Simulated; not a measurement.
# Shell filling in a parabolic well with ω = 1.2 hartree*, with a point charge of +1 at the centre, N = 8 to 13

Which level does each new electron take in a parabolic well with ω = 1.2 hartree*, with a point charge of +1 at the centre, and at which counts is the dot hardest to charge further? Each count tries a few candidate levels and keeps the lowest.

Method: non-relativistic spin-polarised Kohn-Sham, PBE, spherically averaged shells; computed with a radial solver, version 2.

## 1. The system

```
well                     : a parabolic well with ω = 1.2 hartree*, with a point charge of +1 at the centre
functional               : PBE
levels                   : named by radial order: 1s, 1p, 1d, 2s, 1f and so on
units                    : effective atomic units, hartree* and bohr*
configuration carried in : 1s2 1p(up 3, down 2) (N = 7, energy 25.081378)
```

## 2. Electron number 8

Candidate: add 1p down. The run's settings:

```ini
kind = parabolic
xc = PBE
omega = 1.2  # hartree
z = 1  # e
electrons = 8
background = 0  # e
configuration = 1s2 1p6
```

Command:

```bash
> python run_model.py task.json out
```

task.json names the series; the program runs every candidate in turn, and a move starts from the lowest state found so far. In the records, mag is the spin moment and err the last SCF error; their hartree and bohr are effective units.

Results of the run (chosen fields of its result record, rounded):

```text
{
  "status": "converged",
  "energy_total [hartree]": 31.3727615,
  "energy_kinetic [hartree]": 8.788426,
  "energy_external [hartree]": 6.555431,
  "energy_hartree [hartree]": 19.99237,
  "energy_xc [hartree]": -3.963461,
  "energy_background [hartree]": 0.0,
  "orbitals [level, occupation, hartree, mean radius in bohr]": [
    ["1s up", 1, 5.47303, 1.06969],
    ["1p up", 3, 6.53857, 1.5527],
    ["1s down", 1, 5.47303, 1.06969],
    ["1p down", 3, 6.53857, 1.5527]
  ],
  "r2_mean [bohr^2]": 2.337697,
  "mag [bohr magneton]": 0,
  "err": 3.9e-10
}
```

Candidate: add 2s up. Changed: configuration = 1s2 1p(up 3, down 2) 2s(up 1, down 0).

Result:

```text
{
  "status": "converged",
  "energy_total [hartree]": 32.0982382,
  "energy_kinetic [hartree]": 9.492887,
  "energy_external [hartree]": 6.731727,
  "energy_hartree [hartree]": 19.83121,
  "energy_xc [hartree]": -3.957584,
  "energy_background [hartree]": 0.0,
  "orbitals [level, occupation, hartree, mean radius in bohr]": [
    ["1s up", 1, 5.43212, 1.07697],
    ["1p up", 3, 6.48437, 1.55765],
    ["2s up", 1, 7.24422, 1.60063],
    ["1s down", 1, 5.5142, 1.0916],
    ["1p down", 2, 6.54802, 1.55292]
  ],
  "r2_mean [bohr^2]": 2.420097,
  "mag [bohr magneton]": 2,
  "err": 6.7e-10
}
```

Candidate: add 2s down. Changed: configuration = 1s2 1p(up 3, down 2) 2s(up 0, down 1).

Result:

```text
{
  "status": "converged",
  "energy_total [hartree]": 32.1209145,
  "energy_kinetic [hartree]": 9.488417,
  "energy_external [hartree]": 6.742897,
  "energy_hartree [hartree]": 19.82471,
  "energy_xc [hartree]": -3.93511,
  "energy_background [hartree]": 0.0,
  "orbitals [level, occupation, hartree, mean radius in bohr]": [
    ["1s up", 1, 5.47972, 1.09799],
    ["1p up", 3, 6.50477, 1.55115],
    ["1s down", 1, 5.46309, 1.07112],
    ["1p down", 2, 6.5227, 1.5615],
    ["2s down", 1, 7.26317, 1.60614]
  ],
  "r2_mean [bohr^2]": 2.421341,
  "mag [bohr magneton]": 0,
  "err": 1.2e-09
}
```

| candidate | configuration | above the lowest (hartree*) |
| --- | --- | --- |
| add 1p down | 1s2 1p6 | lowest |
| add 2s up | 1s2 1p(up 3, down 2) 2s(up 1, down 0) | 0.725 |
| add 2s down | 1s2 1p(up 3, down 2) 2s(up 0, down 1) | 0.748 |

Lowest: 1s2 1p6.

From the same record, its empty bound levels (hartree) and its density (bohr, e/bohr³):

```text
empty: [["1d up", 7.4803], ["2s up", 7.2965], ["1f up", 8.453], ["1d down", 7.4803], ["2s down", 7.2965], ["1f down", 8.453]]
r: [0.06116, 0.2148, 0.3685, 0.5222, 0.6759, 0.8296, 0.9832, 1.137, 1.291, 1.444, 1.598, 1.752, 1.905, 2.059, 2.213, 2.366, 2.52, 2.674, 2.827, 2.981]
n: [0.8764, 0.6724, 0.5491, 0.4757, 0.4291, 0.3931, 0.3574, 0.317, 0.2708, 0.2211, 0.1709, 0.1246, 0.08567, 0.05513, 0.0333, 0.01898, 0.01014, 0.00509, 0.00241, 0.001064]
```

## 3. 9 electrons

Candidate: add 2s up. The run's settings:

```ini
kind = parabolic
xc = PBE
omega = 1.2  # hartree
z = 1  # e
electrons = 9
background = 0  # e
configuration = 1s2 1p6 2s(up 1, down 0)
```

Results of the run (chosen fields of its result record, rounded):

```text
{
  "status": "converged",
  "energy_total [hartree]": 38.8882609,
  "energy_kinetic [hartree]": 10.27877,
  "energy_external [hartree]": 8.704373,
  "energy_hartree [hartree]": 24.375,
  "energy_xc [hartree]": -4.469874,
  "energy_background [hartree]": 0.0,
  "orbitals [level, occupation, hartree, mean radius in bohr]": [
    ["1s up", 1, 6.00241, 1.0993],
    ["1p up", 3, 7.01114, 1.59065],
    ["2s up", 1, 7.73835, 1.62067],
    ["1s down", 1, 6.05087, 1.12231],
    ["1p down", 3, 7.03157, 1.58406]
  ],
  "r2_mean [bohr^2]": 2.542801,
  "mag [bohr magneton]": 1,
  "err": 8e-10
}
```

Candidate: add 1d up. Changed: configuration = 1s2 1p6 1d(up 1, down 0).

Result:

```text
{
  "status": "converged",
  "energy_total [hartree]": 39.0651869,
  "energy_kinetic [hartree]": 10.21382,
  "energy_external [hartree]": 9.113795,
  "energy_hartree [hartree]": 24.18231,
  "energy_xc [hartree]": -4.444742,
  "energy_background [hartree]": 0.0,
  "orbitals [level, occupation, hartree, mean radius in bohr]": [
    ["1s up", 1, 5.96576, 1.08807],
    ["1p up", 3, 6.99458, 1.57954],
    ["1d up", 1, 7.90516, 1.8598],
    ["1s down", 1, 5.97812, 1.07664],
    ["1p down", 3, 7.02676, 1.57224]
  ],
  "r2_mean [bohr^2]": 2.548543,
  "mag [bohr magneton]": 1,
  "err": 5.9e-10
}
```

Candidate: move 2s up to 1d up: the same state as a run above.

| candidate | configuration | above the lowest (hartree*) |
| --- | --- | --- |
| add 2s up | 1s2 1p6 2s(up 1, down 0) | lowest |
| add 1d up | 1s2 1p6 1d(up 1, down 0) | 0.177 |
| move 2s up to 1d up | 1s2 1p6 1d(up 1, down 0) | 0.177 |

Lowest: 1s2 1p6 2s(up 1, down 0).

## 4. 10 electrons

Candidate: add 2s down. The run's settings:

```ini
kind = parabolic
xc = PBE
omega = 1.2  # hartree
z = 1  # e
electrons = 10
background = 0  # e
configuration = 1s2 1p6 2s2
```

Results of the run (chosen fields of its result record, rounded):

```text
{
  "status": "converged",
  "energy_total [hartree]": 46.9187662,
  "energy_kinetic [hartree]": 11.68135,
  "energy_external [hartree]": 11.01213,
  "energy_hartree [hartree]": 29.18769,
  "energy_xc [hartree]": -4.962402,
  "energy_background [hartree]": 0.0,
  "orbitals [level, occupation, hartree, mean radius in bohr]": [
    ["1s up", 1, 6.56793, 1.15376],
    ["1p up", 3, 7.49594, 1.6225],
    ["2s up", 1, 8.25005, 1.63548],
    ["1s down", 1, 6.56793, 1.15376],
    ["1p down", 3, 7.49594, 1.6225],
    ["2s down", 1, 8.25005, 1.63548]
  ],
  "r2_mean [bohr^2]": 2.72684,
  "mag [bohr magneton]": 0,
  "err": 1.1e-09
}
```

Candidate: add 1d up. Changed: configuration = 1s2 1p6 1d(up 1, down 0) 2s(up 1, down 0).

Result:

```text
{
  "status": "converged",
  "energy_total [hartree]": 47.0105228,
  "energy_kinetic [hartree]": 11.64348,
  "energy_external [hartree]": 11.39588,
  "energy_hartree [hartree]": 28.94503,
  "energy_xc [hartree]": -4.973862,
  "energy_background [hartree]": 0.0,
  "orbitals [level, occupation, hartree, mean radius in bohr]": [
    ["1s up", 1, 6.48605, 1.1165],
    ["1p up", 3, 7.46321, 1.61536],
    ["1d up", 1, 8.33486, 1.89105],
    ["2s up", 1, 8.16798, 1.63456],
    ["1s down", 1, 6.54704, 1.13083],
    ["1p down", 3, 7.5109, 1.60341]
  ],
  "r2_mean [bohr^2]": 2.729097,
  "mag [bohr magneton]": 2,
  "err": 1.4e-09
}
```

Candidate: add 1d down. Changed: configuration = 1s2 1p6 1d(up 0, down 1) 2s(up 1, down 0).

Result:

```text
{
  "status": "converged",
  "energy_total [hartree]": 47.0352006,
  "energy_kinetic [hartree]": 11.63887,
  "energy_external [hartree]": 11.40952,
  "energy_hartree [hartree]": 28.93531,
  "energy_xc [hartree]": -4.948506,
  "energy_background [hartree]": 0.0,
  "orbitals [level, occupation, hartree, mean radius in bohr]": [
    ["1s up", 1, 6.49694, 1.10621],
    ["1p up", 3, 7.49018, 1.6099],
    ["2s up", 1, 8.18933, 1.64102],
    ["1s down", 1, 6.53165, 1.14161],
    ["1p down", 3, 7.47905, 1.61017],
    ["1d down", 1, 8.35659, 1.88522]
  ],
  "r2_mean [bohr^2]": 2.730162,
  "mag [bohr magneton]": 0,
  "err": 1.1e-09
}
```

Candidate: move 2s up to 1d up. Changed: configuration = 1s2 1p6 1d(up 1, down 0) 2s(up 0, down 1).

Result:

```text
{
  "status": "converged",
  "energy_total [hartree]": 47.0352006,
  "energy_kinetic [hartree]": 11.63887,
  "energy_external [hartree]": 11.40952,
  "energy_hartree [hartree]": 28.93531,
  "energy_xc [hartree]": -4.948506,
  "energy_background [hartree]": 0.0,
  "orbitals [level, occupation, hartree, mean radius in bohr]": [
    ["1s up", 1, 6.53165, 1.14161],
    ["1p up", 3, 7.47905, 1.61017],
    ["1d up", 1, 8.35659, 1.88522],
    ["1s down", 1, 6.49694, 1.10621],
    ["1p down", 3, 7.49018, 1.6099],
    ["2s down", 1, 8.18933, 1.64102]
  ],
  "r2_mean [bohr^2]": 2.730162,
  "mag [bohr magneton]": 0,
  "err": 1.1e-09
}
```

Candidate: move 2s down to 1d down: the same state as a run above.

Candidate: move 2s down to 1d up: the same state as a run above.

| candidate | configuration | above the lowest (hartree*) |
| --- | --- | --- |
| add 2s down | 1s2 1p6 2s2 | lowest |
| add 1d up | 1s2 1p6 1d(up 1, down 0) 2s(up 1, down 0) | 0.0918 |
| add 1d down | 1s2 1p6 1d(up 0, down 1) 2s(up 1, down 0) | 0.116 |
| move 2s up to 1d up | 1s2 1p6 1d(up 1, down 0) 2s(up 0, down 1) | 0.116 |
| move 2s down to 1d down | 1s2 1p6 1d(up 0, down 1) 2s(up 1, down 0) | 0.116 |
| move 2s down to 1d up | 1s2 1p6 1d(up 1, down 0) 2s(up 1, down 0) | 0.0918 |

The series goes on from 1s2 1p6 2s2.

## 5. Electron number 11

Candidate: add 1d up. The run's settings:

```ini
kind = parabolic
xc = PBE
omega = 1.2  # hartree
z = 1  # e
electrons = 11
background = 0  # e
configuration = 1s2 1p6 1d(up 1, down 0) 2s2
```

Results of the run (chosen fields of its result record, rounded):

```text
{
  "status": "converged",
  "energy_total [hartree]": 55.4888876,
  "energy_kinetic [hartree]": 12.98601,
  "energy_external [hartree]": 13.8483,
  "energy_hartree [hartree]": 34.1163,
  "energy_xc [hartree]": -5.461724,
  "energy_background [hartree]": 0.0,
  "orbitals [level, occupation, hartree, mean radius in bohr]": [
    ["1s up", 1, 7.04022, 1.17195],
    ["1p up", 3, 7.9394, 1.64663],
    ["1d up", 1, 8.77942, 1.91662],
    ["2s up", 1, 8.67287, 1.64828],
    ["1s down", 1, 7.0541, 1.16238],
    ["1p down", 3, 7.96647, 1.64169],
    ["2s down", 1, 8.69443, 1.6544]
  ],
  "r2_mean [bohr^2]": 2.895863,
  "mag [bohr magneton]": 1,
  "err": 1.8e-09
}
```

Candidate: add 1f up. Changed: configuration = 1s2 1p6 2s2 1f(up 1, down 0).

Result:

```text
{
  "status": "converged",
  "energy_total [hartree]": 56.382078,
  "energy_kinetic [hartree]": 13.60413,
  "energy_external [hartree]": 14.39055,
  "energy_hartree [hartree]": 33.79981,
  "energy_xc [hartree]": -5.412412,
  "energy_background [hartree]": 0.0,
  "orbitals [level, occupation, hartree, mean radius in bohr]": [
    ["1s up", 1, 7.00799, 1.1657],
    ["1p up", 3, 7.91557, 1.6437],
    ["2s up", 1, 8.64473, 1.64989],
    ["1f up", 1, 9.65217, 2.1295],
    ["1s down", 1, 7.01496, 1.15597],
    ["1p down", 3, 7.93747, 1.63388],
    ["2s down", 1, 8.67112, 1.65269]
  ],
  "r2_mean [bohr^2]": 2.959407,
  "mag [bohr magneton]": 1,
  "err": 2.4e-10
}
```

Candidate: move 2s down to 1d up. Changed: configuration = 1s2 1p6 1d(up 2, down 0) 2s(up 1, down 0).

Result:

```text
{
  "status": "converged",
  "energy_total [hartree]": 55.5575188,
  "energy_kinetic [hartree]": 12.95196,
  "energy_external [hartree]": 14.21811,
  "energy_hartree [hartree]": 33.88932,
  "energy_xc [hartree]": -5.501878,
  "energy_background [hartree]": 0.0,
  "orbitals [level, occupation, hartree, mean radius in bohr]": [
    ["1s up", 1, 6.96205, 1.13233],
    ["1p up", 3, 7.91133, 1.6386],
    ["1d up", 2, 8.75874, 1.91435],
    ["2s up", 1, 8.59536, 1.64893],
    ["1s down", 1, 7.03388, 1.13899],
    ["1p down", 3, 7.98188, 1.62236]
  ],
  "r2_mean [bohr^2]": 2.896966,
  "mag [bohr magneton]": 3,
  "err": 4.9e-10
}
```

Candidate: move 2s down to 1d down. Changed: configuration = 1s2 1p6 1d(up 1, down 1) 2s(up 1, down 0).

Result:

```text
{
  "status": "converged",
  "energy_total [hartree]": 55.611445,
  "energy_kinetic [hartree]": 12.94141,
  "energy_external [hartree]": 14.24224,
  "energy_hartree [hartree]": 33.8735,
  "energy_xc [hartree]": -5.445708,
  "energy_background [hartree]": 0.0,
  "orbitals [level, occupation, hartree, mean radius in bohr]": [
    ["1s up", 1, 6.97089, 1.12298],
    ["1p up", 3, 7.9339, 1.63428],
    ["1d up", 1, 8.78532, 1.91404],
    ["2s up", 1, 8.61178, 1.65475],
    ["1s down", 1, 7.01815, 1.14974],
    ["1p down", 3, 7.95009, 1.62924],
    ["1d down", 1, 8.80709, 1.90804]
  ],
  "r2_mean [bohr^2]": 2.89909,
  "mag [bohr magneton]": 1,
  "err": 6e-10
}
```

| candidate | configuration | above the lowest (hartree*) |
| --- | --- | --- |
| add 1d up | 1s2 1p6 1d(up 1, down 0) 2s2 | lowest |
| add 1f up | 1s2 1p6 2s2 1f(up 1, down 0) | 0.893 |
| move 2s down to 1d up | 1s2 1p6 1d(up 2, down 0) 2s(up 1, down 0) | 0.0686 |
| move 2s down to 1d down | 1s2 1p6 1d(up 1, down 1) 2s(up 1, down 0) | 0.123 |

Kept: 1s2 1p6 1d(up 1, down 0) 2s2.

[end of part 1 of 2]
